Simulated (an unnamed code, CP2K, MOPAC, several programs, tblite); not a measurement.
## What each method gives for Ag2CdSnSe4 (stannite)

Stannite Ag2CdSnSe4, relaxed with r2SCAN in the unnamed code, was computed with several methods. The symmetry is I-42m (No. 121, tetragonal); a = 6.015 Å, c = 12.401 Å in the conventional setting, 28.04 Å³ an atom. Ag has 4 Se at 2.64 Å; Cd has 4 Se at 2.68 Å; Sn has 4 Se at 2.56 Å; Se has 1 Sn at 2.56 Å and 2 Ag at 2.64 Å and 1 Cd at 2.68 Å. All values are calculated for a non-magnetic cell, which may be hypothetical.

Space group I-42m (No. 121). a = 6.015 Å, b = 6.015 Å, c = 12.401 Å, α = 90.00°, β = 90.00°, γ = 90.00°
```csv
atom,site,symmetry,x,y,z
Ag,4d,-4..,0.0000,0.5000,0.2500
Cd,2a,-42m,0.0000,0.0000,0.0000
Sn,2b,-42m,0.5000,0.5000,0.0000
Se,8i,..m,0.7417,0.7417,0.1237
```

Gaps and times are for a single point on this cell; volume and bulk modulus come from each method's own relaxation or energy curve at fixed shape, which is too stiff where a cell has free coordinates or axes. Times are rough, from shared hosts (Arm Neoverse V1), and each method has its own mesh and cell size. A double dagger marks a value from a curve with shape and coordinates held. PM7 (MOPAC): levels, charges or heat of formation failed a check of plausibility, so no values are given. PM7 (MOPAC), GFN1-xTB (tblite), GFN2-xTB (tblite) treat a cluster of cells at its zone centre, which samples few k points: where these miss a band edge, the gap comes out too large for that reason alone. Gaps from k meshes are read at a limited set of points (mesh, symmetry points, PBE's band edges), so each method's own least gap may be somewhat smaller. xTB and the PM methods were fitted mostly to molecules, and can miss a solid's gap by electronvolts. Minimal bases can be far off for gaps. d marks a direct gap, i an indirect one (no mark: not told apart), a dash a value that wasn't computed or didn't pass its checks.

```csv
method,kind,gap (eV),own volume (Å³/atom),bulk modulus (GPa),atoms computed,processor time
GFN1-xTB (tblite),tight binding,0,26.96‡,54‡,64,
"light PBE (260 eV, its own mesh)",light plane-wave,0,–,–,8,8.8 s
GFN2-xTB (tblite),tight binding,0.10,28.73‡,30‡,64,
PBE/SZV (CP2K),small basis,0,–,–,8,
PBE,semilocal,0,28.88,46‡,8,71 s
PBE/DZVP (CP2K),small basis,0,29.42‡,44‡,8,
r2SCAN,semilocal,0.17 d,28.04,53‡,8,2.4 min
PM7 (MOPAC),semi-empirical,–,–,–,64,
```


Volumes against r2SCAN's: PBE +3.0 %.

With PBE the bands overlap or touch, or nearly. Semilocal functionals can close a real gap, so this doesn't show a metal; small gaps of other methods may in turn close between the points read or with spin-orbit coupling, and the solid may be a semimetal.

Spin-orbit coupling is left out, which matters wherever the heavy atoms make up the band edges.
